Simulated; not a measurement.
What does this script print? It uses an electronic-structure code through its Python package.

`run_bde.py`:
```python
from dataclasses import dataclass

import dft as az


@dataclass
class Options:
    basis_set: str = "6-31G"
    functional: str = "r2scan0"


settings = Options()


def energy(molecule, charge=0, unpaired=0):
    calc = (
        molecule.calculation()
        .basis(gaussian=settings.basis_set)
        .functional(settings.functional)
        .accuracy("high")
    )
    if charge:
        calc = calc.charge(charge)
    if unpaired:
        calc = calc.spin("collinear", total=unpaired)
    report = calc.run(threads=1, pin="off").report
    if report["published_state_doubts"]:
        print("  doubts:", report["published_state_doubts"])
    return report["free_energy_ev"]

GEOMETRY = """
O    -1.66350    0.50530   -0.58940
C    -0.32710    0.82710   -0.38360
C     0.61640   -0.35590   -0.59210
C     0.52260   -0.84550    0.86780
S     0.06550    0.84050    1.37570
H    -2.15960    1.17480    0.01060
H    -0.00030    1.73670   -0.91840
H     1.71730   -0.03150   -0.81160
H     0.35420   -1.06090   -1.30520
H     1.34040   -1.29830    1.35030
H    -0.40030   -1.54930    1.01630
"""

def without(molecule, index):
    rest = az.Crystal.molecule()
    for i, site in enumerate(molecule.cartesian_sites):
        if i != index:
            rest = rest.atom(site.symbol, site.position_ang)
    return rest


def main() -> None:
    system = az.Crystal.molecule()
    for line in GEOMETRY.strip().splitlines():
        symbol, *xyz = line.split()
        system = system.atom(symbol, [float(v) for v in xyz])

    whole = energy(system, 0)
    hydrogen = energy(az.Crystal.molecule().atom("H", (0, 0, 0)), 0, 1)
    print(f"E(molecule) = {whole:.5f} eV, E(H) = {hydrogen:.5f} eV")
    for index in [5, 6, 8]:
        radical = energy(without(system, index), 0, 1)
        print(f"H{index}: homolysis {23.060548 * (radical + hydrogen - whole):.1f} kcal/mol")


if __name__ == "__main__":
    main()
```

Running `python run_bde.py` prints:
```text
E(molecule) = -16082.35646 eV, E(H) = -13.55743 eV
H5: homolysis 95.2 kcal/mol
H6: homolysis 102.2 kcal/mol
H8: homolysis 110.0 kcal/mol
```

These settings explore the input space; basis and method may be short of convergence. The geometry is a force-field or estimated start, not a minimum of this method, and the basis set is short of its limit. All parts are taken at fixed geometry, without zero-point energy. Wall time of the script: 2.6 min on 1 thread of Arm Neoverse V1, with other jobs on the host, peak memory 0.54 GiB.

(Lines on the test bed's own set-up are left out of the output.)
